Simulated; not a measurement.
# CH3BSi2: molecular dynamics

The plan is to follow the molecule's vibrations and see whether its bonds hold. The start is relaxed first. Runs: 100 steps of 1 fs under a Langevin thermostat, set from 500 K to 1500 K by a schedule; 100 steps of 1 fs under a Langevin thermostat at 1500 K; 100 steps of 1 fs at constant energy (fourth-order Milne integrator), with velocities drawn for 500 K. SMILES of the start: B=[Si]=C=[SiH2].

All numbers below are computed with an electronic-structure code (UKS PBE-D4/STO-3G).

## Step 1: The system as given

Bond lengths: B1–Si2 1.837 Å, Si2–C3 1.751 Å, C3–Si4 1.745 Å, B1–H5 1.172 Å, Si4–H6 1.471 Å, Si4–H7 1.477 Å. Angles: B1–Si2–C3 174.6°, Si2–B1–H5 133.3°, Si2–C3–Si4 150.7°, C3–Si4–H6 121.4°, C3–Si4–H7 132.9°, H6–Si4–H7 105.6°.

Coordinates:

```xyz
7

B    -2.2617   -0.6137   -2.0219
Si   -1.1079   -0.1199   -0.6804
C     0.0156    0.1914    0.6263
Si    1.6335    0.1739    1.2789
H    -3.1263   -0.0567   -2.5833
H     1.8758    0.2349    2.7284
H     2.9710    0.1901    0.6520
```

## Step 2: Preparing the start

The input, input.yaml:

```yaml
crystal:
  periodic: [false, false, false]
  atoms:
    - { symbol: B, position_ang: [-2.2617, -0.61371, -2.02187] }
    - { symbol: Si, position_ang: [-1.1079, -0.11994, -0.68043] }
    - { symbol: C, position_ang: [0.01559, 0.19139, 0.62629] }
    - { symbol: Si, position_ang: [1.6335, 0.17388, 1.27889] }
    - { symbol: H, position_ang: [-3.1263, -0.05668, -2.58325] }
    - { symbol: H, position_ang: [1.87579, 0.23495, 2.7284] }
    - { symbol: H, position_ang: [2.97103, 0.19011, 0.65197] }
magnetization:
  spin_polarized: true
basis:
  gaussian: { orbitals: STO-3G }
hamiltonian:
  xc: pbe
  dispersion: d4
relax:
  f_tol: 0.02
  max_steps: 40
output:
  orbitals: {}
```

Command:

```console
$ dft run input.yaml --threads 1 --pin off --max-ram 2048MiB --backend cpu --events-out ev --progress --plain --runs-dir out
```

Standard output (excerpt; [...] marks lines left out):

```text
Warning: RAYON_NUM_THREADS=1 ignored (pool sized by the plan → 1); use --threads N
[...]
Functional definition: PBE
[...]
400 factors; integrals over basis functions are off by at most 1.6e-5 eV
[...]
mean field -17293.53602251 eV, -635.5257268475 hartree, gradient 2.6e-5 eV, S^2 0.524136; 11 other end points of the search recorded, 0 dependent functions left out
[...]
reference -17293.53604436 eV, -635.5257276506 hartree; 21, 21 occupied and 10, 10 virtual orbitals, 400 factors
relax step   1: F+E_penalty+E_count = -17293.71865221 eV  Δ(F+E_penalty+E_count) = +0.000e0 eV  max|allowed force component| = 1.750e0 eV/Å  Δτ_max = 0.0000 Å  (176 SCF iters, accepted)
[...]
relax step   4: F+E_penalty+E_count = -17294.62204128 eV  Δ(F+E_penalty+E_count) = -1.224e-1 eV  max|allowed force component| = 6.498e-1 eV/Å  Δτ_max = 0.1935 Å  (55 SCF iters, accepted)
[...]
relax step   7: F+E_penalty+E_count = -17294.77695559 eV  Δ(F+E_penalty+E_count) = -1.964e-2 eV  max|allowed force component| = 3.725e-1 eV/Å  Δτ_max = 0.1277 Å  (38 SCF iters, accepted)
[...]
relax step  10: F+E_penalty+E_count = -17294.78883274 eV  Δ(F+E_penalty+E_count) = -1.410e-3 eV  max|allowed force component| = 8.349e-2 eV/Å  Δτ_max = 0.0290 Å  (39 SCF iters, accepted)
[...]
relax step  11: F+E_penalty+E_count = -17294.78927939 eV  Δ(F+E_penalty+E_count) = -4.467e-4 eV  max|allowed force component| = 3.372e-2 eV/Å  Δτ_max = 0.0121 Å  (32 SCF iters, accepted)
[...]
relax step  12: F+E_penalty+E_count = -17294.78946687 eV  Δ(F+E_penalty+E_count) = -1.875e-4 eV  max|allowed force component| = 9.972e-3 eV/Å  Δτ_max = 0.0100 Å  (33 SCF iters, accepted)
400 factors; integrals over basis functions are off by at most 2.3e-5 eV
[...]
mean field -17294.59681993 eV, -635.5647104336 hartree, gradient 5.8e-6 eV, S^2 0.000000; 6 other end points of the search recorded, 0 dependent functions left out
[...]
reference -17294.59684095 eV, -635.5647112061 hartree; 21, 21 occupied and 10, 10 virtual orbitals, 400 factors
Total energy: -17294.78948789 eV, -635.5717908507 hartree
Atom 0 at    -2.042632    -0.498606    -1.621602 Å, force     0.006311    -0.005338    -0.009972 eV/Å
Atom 1 at    -1.138976     0.776213    -0.709942 Å, force    -0.006767     0.004706     0.005192 eV/Å
Atom 2 at     0.217765     0.409758     0.242569 Å, force     0.004667    -0.003120     0.003068 eV/Å
Atom 3 at     1.560388    -0.046453     1.158461 Å, force    -0.002217    -0.002414    -0.007053 eV/Å
Atom 4 at    -2.962031    -0.690947    -2.343619 Å, force    -0.003023     0.002670     0.004478 eV/Å
Atom 5 at     1.458873    -0.164516     2.606557 Å, force    -0.001064     0.004848     0.003082 eV/Å
Atom 6 at     2.906624     0.214550     0.667576 Å, force     0.002094    -0.001352     0.001205 eV/Å
Dipole moment:     0.093359     0.007668     0.070943 e Å
```

Run time: 27 s. Hardware: 1 thread of Arm Neoverse V2, shared host; peak memory 0.14 GiB.

Step by step:

| step | energy from step 1 (eV) | largest force component (eV/Å) |
| --- | --- | --- |
| 1 | 0.0000 | 1.7505 |
| 2 | -0.5365 | 1.1884 |
| 3 | -0.7810 | 1.0257 |
| 4 | -0.9034 | 0.6498 |
| 5 | -0.9702 | 0.4209 |
| 6 | -1.0387 | 0.2535 |
| 7 | -1.0583 | 0.3725 |
| 8x | -1.0552 | 0.3053 |
| 9 | -1.0688 | 0.0890 |
| 10 | -1.0702 | 0.0835 |
| 11 | -1.0706 | 0.0337 |
| 12 | -1.0708 | 0.0100 |

Step 1 is the start. 1 step was tried and not accepted (marked x).

After: Bond lengths: B1–Si2 1.809 Å, Si2–C3 1.698 Å, C3–Si4 1.688 Å, B1–H5 1.185 Å, Si4–H6 1.456 Å, Si4–H7 1.457 Å. Angles: B1–Si2–C3 122.0°, Si2–B1–H5 144.0°, Si2–C3–Si4 176.7°, C3–Si4–H6 120.4°, C3–Si4–H7 120.3°, H6–Si4–H7 114.5°.

## Step 3: Run 1

100 steps of 1 fs under a Langevin thermostat, set from 500 K to 1500 K by a schedule, from the relaxed start.

The input, input.yaml:

```yaml
crystal:
  periodic: [false, false, false]
  atoms:
    - { symbol: B, position_ang: [-2.042632, -0.498606, -1.621602] }
    - { symbol: Si, position_ang: [-1.138976, 0.776213, -0.709942] }
    - { symbol: C, position_ang: [0.217765, 0.409758, 0.242569] }
    - { symbol: Si, position_ang: [1.560388, -0.046453, 1.158461] }
    - { symbol: H, position_ang: [-2.962031, -0.690947, -2.343619] }
    - { symbol: H, position_ang: [1.458873, -0.164516, 2.606557] }
    - { symbol: H, position_ang: [2.906624, 0.21455, 0.667576] }
magnetization:
  spin_polarized: true
basis:
  gaussian: { orbitals: STO-3G }
hamiltonian:
  xc: pbe
  dispersion: d4
md:
  timestep: 1.0
  n_steps: 100
  ensemble: nvt_langevin
  temperature: 500.0
  initial_velocities: maxwell_boltzmann
  seed: 117953
  friction: 0.01
  temperature_schedule:
    - { n_steps: 25, end_temperature: 500.0 }
    - { n_steps: 75, end_temperature: 1500.0 }
```

Command:

```console
$ dft run input.yaml --threads 1 --pin off --max-ram 2048MiB --backend cpu --events-out ev --progress --plain --runs-dir out
```

Standard output (excerpt; [...] marks lines left out):

```text
Warning: RAYON_NUM_THREADS=1 ignored (pool sized by the plan → 1); use --threads N
[...]
[... 1 set-up line as earlier in the session ...]
[...]
402 factors; integrals over basis functions are off by at most 1.4e-5 eV
[...]
mean field -17294.59673953 eV, -635.5647074789 hartree, gradient 2.0e-5 eV, S^2 0.000000; 5 other end points of the search recorded, 0 dependent functions left out
[...]
reference -17294.59676082 eV, -635.5647082613 hartree; 21, 21 occupied and 10, 10 virtual orbitals, 402 factors
md step     0: t =     0.00 fs  T =   428.6 K (target 500.0 K)  F+E_penalty+E_count = -17294.78938648 eV  E_kin = 0.387780 eV  (101 SCF iters)
[...]
md step    12: t =    12.00 fs  T =   385.2 K (target 500.0 K)  F+E_penalty+E_count = -17294.72029825 eV  E_kin = 0.348534 eV  (41 SCF iters, 3 dispersion substeps)
[...]
md step    24: t =    24.00 fs  T =   383.0 K (target 500.0 K)  F+E_penalty+E_count = -17294.62469700 eV  E_kin = 0.346544 eV  (40 SCF iters, 3 dispersion substeps)
[...]
md step    36: t =    36.00 fs  T =   292.4 K (target 640.0 K)  F+E_penalty+E_count = -17294.54972100 eV  E_kin = 0.264578 eV  (41 SCF iters, 3 dispersion substeps)
[...]
md step    48: t =    48.00 fs  T =   280.1 K (target 800.0 K)  F+E_penalty+E_count = -17294.57320136 eV  E_kin = 0.253442 eV  (42 SCF iters, 3 dispersion substeps)
md step    49: t =    49.00 fs  T =   274.5 K (target 813.3 K)  F+E_penalty+E_count = -17294.56320602 eV  E_kin = 0.248399 eV  (42 SCF iters, 3 dispersion substeps)
```

## Step 4: More of the same log: dynamics from the start

The log, continued (excerpt; [...] marks lines left out):

```text
md step    50: t =    50.00 fs  T =   306.5 K (target 826.7 K)  F+E_penalty+E_count = -17294.56730889 eV  E_kin = 0.277331 eV  (42 SCF iters, 3 dispersion substeps)
[...]
md step    62: t =    62.00 fs  T =   511.2 K (target 986.7 K)  F+E_penalty+E_count = -17294.54685754 eV  E_kin = 0.462566 eV  (40 SCF iters, 5 dispersion substeps)
[...]
md step    74: t =    74.00 fs  T =   736.2 K (target 1146.7 K)  F+E_penalty+E_count = -17294.65389725 eV  E_kin = 0.666086 eV  (40 SCF iters, 5 dispersion substeps)
[...]
md step    86: t =    86.00 fs  T =   868.0 K (target 1306.7 K)  F+E_penalty+E_count = -17294.59597227 eV  E_kin = 0.785351 eV  (43 SCF iters, 5 dispersion substeps)
[...]
md step    98: t =    98.00 fs  T =  1120.6 K (target 1466.7 K)  F+E_penalty+E_count = -17294.65731264 eV  E_kin = 1.013923 eV  (104 SCF iters, 5 dispersion substeps)
[...]
md step   100: t =   100.00 fs  T =  1026.1 K (target 1493.3 K)  F+E_penalty+E_count = -17294.55790345 eV  E_kin = 0.928418 eV  (100 SCF iters, 5 dispersion substeps)
Total energy: -17294.55792498 eV, -635.5632810705 hartree
Atom 0 at    -1.864193     0.227224    -1.773662 Å, force    -0.598695     0.077771    -0.543417 eV/Å
Atom 1 at    -1.202620     0.907694    -0.240162 Å, force    -0.400311     0.184724     0.119596 eV/Å
Atom 2 at     0.369742     0.265359    -0.085736 Å, force     2.120569    -0.982131     0.777523 eV/Å
Atom 3 at     1.936058    -0.125794     0.754327 Å, force    -0.555882    -1.486687    -0.931674 eV/Å
Atom 4 at    -2.781515     0.035213    -2.536300 Å, force     0.542195     0.010158     0.439721 eV/Å
Atom 5 at     2.283211    -1.685928     0.770304 Å, force    -0.813357     2.177577    -0.021236 eV/Å
Atom 6 at     3.048176     0.447850    -0.041762 Å, force    -0.294520     0.018588     0.159487 eV/Å
Dipole moment:    -0.175531     0.086425     0.045983 e Å
```

It took 2.7 min on 1 thread of Arm Neoverse V2, shared host; peak memory 0.1 GiB.

## Step 5: Frames and traces

The trajectory, every 8 steps (energies from step 0):

| time (fs) | T (K) | potential energy change (meV/atom) |
| --- | --- | --- |
| 0.0 | 429 | 0.0 |
| 8.0 | 381 | 9.8 |
| 16.0 | 299 | 21.7 |
| 24.0 | 383 | 23.5 |
| 32.0 | 346 | 29.8 |
| 40.0 | 260 | 27.3 |
| 48.0 | 280 | 30.9 |
| 56.0 | 370 | 34.6 |
| 64.0 | 482 | 36.3 |
| 72.0 | 703 | 23.9 |
| 80.0 | 828 | 14.4 |
| 88.0 | 788 | 31.6 |
| 96.0 | 1039 | 15.0 |
| 100.0 | 1026 | 33.1 |

time (fs), T (K) and a bar:
```
      0.0        429 ########
      4.0        312 ####
      9.0        318 ####
     13.0        369 ######
     17.0        346 #####
     22.0        380 ######
     26.0        335 #####
     30.0        299 ###
     35.0        268 ##
     39.0        283 ###
     43.0        202 
     48.0        280 ###
     52.0        367 ######
     57.0        422 ########
     61.0        530 ############
     65.0        442 #########
     70.0        626 ###############
     74.0        736 ###################
     78.0        756 ####################
     83.0        833 #######################
     87.0        805 ######################
     91.0        928 ##########################
     96.0       1039 ##############################
    100.0       1026 ##############################
```

## Step 6: Frames from the trajectory

Positions (Å) and forces (eV/Å):

```xyz
7
time_fs=12.0 T=385 dE=0.0691
B    -2.055   -0.487   -1.591   -0.180    0.221   -0.307
Si   -1.160    0.804   -0.685    0.034   -0.314    0.133
C     0.160    0.308    0.267    0.268    0.299    0.176
Si    1.613   -0.044    1.079   -1.050   -0.304    0.071
H    -3.008   -0.647   -2.284    0.030   -0.158    0.096
H     1.593   -0.199    2.522    0.047   -0.028    0.123
H     2.784    0.554    0.541    0.851    0.283   -0.292
7
time_fs=25.0 T=380 dE=0.1543
B    -2.070   -0.433   -1.601   -0.920   -0.762   -0.508
Si   -1.196    0.812   -0.643    0.513   -0.132    0.541
C     0.106    0.212    0.318    0.208    0.621   -0.226
Si    1.665   -0.019    0.986   -1.351   -0.679    0.200
H    -3.096   -0.854   -2.104    0.768    0.428    0.348
H     1.811   -0.355    2.391   -0.027   -0.141    0.082
H     2.707    0.806    0.501    0.809    0.665   -0.437
7
time_fs=38.0 T=319 dE=0.1793
B    -2.119   -0.375   -1.589    0.008   -0.750   -0.141
Si   -1.198    0.807   -0.589   -0.549    0.136    0.058
C     0.073    0.181    0.354    0.794    0.222    0.000
Si    1.682    0.001    0.900   -0.501   -0.347    0.040
H    -3.098   -0.952   -1.979    0.281    0.561    0.185
H     2.021   -0.691    2.138   -0.115    0.005   -0.051
H     2.665    0.993    0.518    0.082    0.172   -0.091
7
time_fs=50.0 T=307 dE=0.2221
B    -2.089   -0.352   -1.578   -0.147   -0.306   -0.570
Si   -1.197    0.798   -0.542   -0.717    0.349    0.191
C     0.109    0.196    0.338   -0.146    0.059   -0.120
Si    1.703    0.022    0.823    0.471   -1.383    0.958
H    -3.125   -0.762   -1.991    0.132    0.087    0.178
H     2.088   -0.961    1.898   -0.180    0.891   -0.660
H     2.513    1.183    0.595    0.586    0.304    0.023
7
time_fs=62.0 T=511 dE=0.2425
B    -2.081   -0.294   -1.644    0.043    0.194   -0.056
Si   -1.179    0.787   -0.506   -0.980    0.484   -0.197
C     0.187    0.268    0.278    0.554    0.052    0.108
Si    1.760    0.010    0.758    0.609   -1.781    1.336
H    -3.230   -0.438   -1.811   -0.443   -0.340   -0.306
H     2.127   -1.040    1.758   -0.382    0.551   -0.540
H     2.811    0.960    0.693    0.599    0.840   -0.346
7
time_fs=75.0 T=848 dE=0.1211
B    -2.052   -0.190   -1.728    0.111    0.723    0.652
Si   -1.218    0.864   -0.442    0.520   -0.865   -0.173
C     0.280    0.285    0.179   -0.141    0.464   -0.259
Si    1.845   -0.047    0.737   -1.267   -1.166    0.698
H    -3.186   -0.298   -2.062   -0.025   -0.230   -0.216
H     2.035   -1.125    1.738    0.023    0.483   -0.427
H     2.982    0.760    0.488    0.779    0.590   -0.274
7
time_fs=88.0 T=788 dE=0.2209
B    -2.008    0.032   -1.754    0.980   -0.201    0.282
Si   -1.259    0.893   -0.344    1.543   -0.603    0.409
C     0.378    0.289    0.051   -1.126    0.018   -0.257
Si    1.917   -0.096    0.721   -1.103   -0.468    0.529
H    -2.807   -0.351   -2.525   -0.431    0.206    0.006
H     2.200   -1.362    1.507   -0.318    1.024   -0.800
H     3.045    0.535    0.090    0.455    0.023   -0.169
7
time_fs=100.0 T=1026 dE=0.2315
B    -1.864    0.227   -1.774   -0.599    0.078   -0.543
Si   -1.203    0.908   -0.240   -0.400    0.185    0.120
C     0.370    0.265   -0.086    2.121   -0.982    0.777
Si    1.936   -0.126    0.754   -0.556   -1.487   -0.932
H    -2.781    0.035   -2.536    0.542    0.010    0.440
H     2.283   -1.686    0.770   -0.813    2.178   -0.021
H     3.048    0.448   -0.042   -0.294    0.019    0.160
```

On run 1: Under a schedule from 500 to 1500 K over 100 fs, the atoms average 1000 K over the last tenth of the run. Such a rate, of order 10^16 K/s, is far beyond any furnace or quench, and the atoms lag the set-point. The bonding pattern survives the run.

## Step 7: Run 2

100 steps of 1 fs under a Langevin thermostat at 1500 K, starting from the last frame of an earlier run, with new velocities.

The input, input.yaml:

```yaml
crystal:
  periodic: [false, false, false]
  atoms:
    - { symbol: B, position_ang: [-1.864193, 0.227224, -1.773662] }
    - { symbol: Si, position_ang: [-1.20262, 0.907694, -0.240162] }
    - { symbol: C, position_ang: [0.369742, 0.265359, -0.085736] }
    - { symbol: Si, position_ang: [1.936058, -0.125794, 0.754327] }
    - { symbol: H, position_ang: [-2.781515, 0.035213, -2.5363] }
    - { symbol: H, position_ang: [2.283211, -1.685928, 0.770304] }
    - { symbol: H, position_ang: [3.048176, 0.44785, -0.041762] }
magnetization:
  spin_polarized: true
basis:
  gaussian: { orbitals: STO-3G }
hamiltonian:
  xc: pbe
  dispersion: d4
md:
  timestep: 1.0
  n_steps: 100
  ensemble: nvt_langevin
  temperature: 1500.0
  initial_velocities: maxwell_boltzmann
  seed: 80192
  friction: 0.001
```

Command:

```console
$ dft run input.yaml --threads 1 --pin off --max-ram 2048MiB --backend cpu --events-out ev --progress --plain --runs-dir out
```

Standard output (excerpt; [...] marks lines left out):

```text
Warning: RAYON_NUM_THREADS=1 ignored (pool sized by the plan → 1); use --threads N
[...]
[... 1 set-up line as earlier in the session ...]
[...]
401 factors; integrals over basis functions are off by at most 1.5e-5 eV
[...]
mean field -17294.36483348 eV, -635.5561850889 hartree, gradient 1.1e-5 eV, S^2 0.000000; 5 other end points of the search recorded, 0 dependent functions left out
[...]
reference -17294.36485486 eV, -635.5561858747 hartree; 21, 21 occupied and 10, 10 virtual orbitals, 401 factors
md step     0: t =     0.00 fs  T =  1285.7 K  F+E_penalty+E_count = -17294.55791507 eV  E_kin = 1.163340 eV  (101 SCF iters)
[...]
md step    12: t =    12.00 fs  T =   976.9 K  F+E_penalty+E_count = -17294.22328459 eV  E_kin = 0.883934 eV  (42 SCF iters, 5 dispersion substeps)
[...]
md step    24: t =    24.00 fs  T =   928.9 K  F+E_penalty+E_count = -17294.11676608 eV  E_kin = 0.840474 eV  (47 SCF iters, 5 dispersion substeps)
[...]
md step    36: t =    36.00 fs  T =  1079.3 K  F+E_penalty+E_count = -17294.24810971 eV  E_kin = 0.976610 eV  (41 SCF iters, 5 dispersion substeps)
[...]
md step    48: t =    48.00 fs  T =  1328.8 K  F+E_penalty+E_count = -17294.49403409 eV  E_kin = 1.202285 eV  (40 SCF iters, 5 dispersion substeps)
md step    49: t =    49.00 fs  T =  1271.7 K  F+E_penalty+E_count = -17294.43056227 eV  E_kin = 1.150634 eV  (41 SCF iters, 5 dispersion substeps)
```

## Step 8: The output, continued: dynamics from the last frame of an earlier run

The log, continued (excerpt; [...] marks lines left out):

```text
md step    50: t =    50.00 fs  T =  1218.1 K  F+E_penalty+E_count = -17294.37192387 eV  E_kin = 1.102205 eV  (41 SCF iters, 5 dispersion substeps)
[...]
md step    62: t =    62.00 fs  T =  1903.8 K  F+E_penalty+E_count = -17294.95343435 eV  E_kin = 1.722570 eV  (39 SCF iters, 5 dispersion substeps)
[...]
md step    74: t =    74.00 fs  T =  3930.6 K  F+E_penalty+E_count = -17296.82341082 eV  E_kin = 3.556453 eV  (37 SCF iters, 7 dispersion substeps)
[...]
md step    86: t =    86.00 fs  T =  2243.9 K  F+E_penalty+E_count = -17295.48876621 eV  E_kin = 2.030333 eV  (33 SCF iters, 7 dispersion substeps)
[...]
md step    98: t =    98.00 fs  T =  3256.8 K  F+E_penalty+E_count = -17296.48215622 eV  E_kin = 2.946830 eV  (63 SCF iters, 7 dispersion substeps)
[...]
md step    99: t =    99.00 fs  T =  3390.5 K  F+E_penalty+E_count = -17296.62550394 eV  E_kin = 3.067760 eV  (45 SCF iters, 7 dispersion substeps)
[...]
md step   100: t =   100.00 fs  T =  3579.7 K  F+E_penalty+E_count = -17296.78175653 eV  E_kin = 3.238949 eV  (98 SCF iters, 7 dispersion substeps)
Total energy: -17296.78177671 eV, -635.6450061143 hartree
Atom 0 at     0.429275     0.958192    -1.479612 Å, force     1.225464     2.193244    -0.963732 eV/Å
Atom 1 at    -1.352014     1.265334    -0.221109 Å, force    -1.585240     2.234708    -0.954828 eV/Å
Atom 2 at    -0.166390     0.131102    -0.562850 Å, force     1.279193    -3.856182     2.847038 eV/Å
Atom 3 at     1.039848    -0.962690     0.536053 Å, force    -1.796341     1.636935     0.444851 eV/Å
Atom 4 at     1.256621     1.606408    -2.069137 Å, force    -0.790916    -0.772756     0.236819 eV/Å
Atom 5 at     1.540392    -2.037763    -0.174168 Å, force     1.139975    -1.838803    -1.649799 eV/Å
Atom 6 at     2.246751    -0.201413     0.793956 Å, force     0.527865     0.402854     0.039651 eV/Å
Dipole moment:    -0.165168     0.085222     0.136575 e Å
```

Wall time 3.1 min (1 thread of Arm Neoverse V2, shared host); peak memory 0.1 GiB.

## Step 9: Frames and traces

One step in 8; energies are changes from step 0:

| time (fs) | T (K) | potential energy change (meV/atom) |
| --- | --- | --- |
| 0.0 | 1286 | 0.0 |
| 8.0 | 1337 | -0.1 |
| 16.0 | 1280 | 10.7 |
| 24.0 | 929 | 63.0 |
| 32.0 | 1029 | 46.8 |
| 40.0 | 1172 | 31.3 |
| 48.0 | 1329 | 9.1 |
| 56.0 | 1595 | -22.1 |
| 64.0 | 1987 | -67.8 |
| 72.0 | 3951 | -321.5 |
| 80.0 | 3351 | -244.1 |
| 88.0 | 2087 | -112.6 |
| 96.0 | 2938 | -234.7 |
| 100.0 | 3580 | -317.7 |

time (fs), T (K) and a bar:
```
      0.0       1286 ###
      4.0       1337 ###
      9.0       1244 ##
     13.0       1081 #
     17.0       1139 #
     22.0       1103 #
     26.0       1005 
     30.0       1179 ##
     35.0       1183 ##
     39.0       1092 #
     43.0       1230 ##
     48.0       1329 ###
     52.0       1173 ##
     57.0       1541 ######
     61.0       1880 #########
     65.0       2210 ############
     70.0       3657 ###########################
     74.0       3931 ##############################
     78.0       3194 ######################
     83.0       3352 ########################
     87.0       2176 ############
     91.0       1870 #########
     96.0       2938 ####################
    100.0       3580 ##########################
```

Bonds that form or break, judged by distance (formed within 1.15 times the sum of covalent radii and held on average over 12 fs, broken when stretched by half; pairs already stretched at the start don't count as bonds):

| time (fs) | bond | event |
| --- | --- | --- |
| 69.0 | B1–C3 | forms |

(Continued in part 2 of 2.)
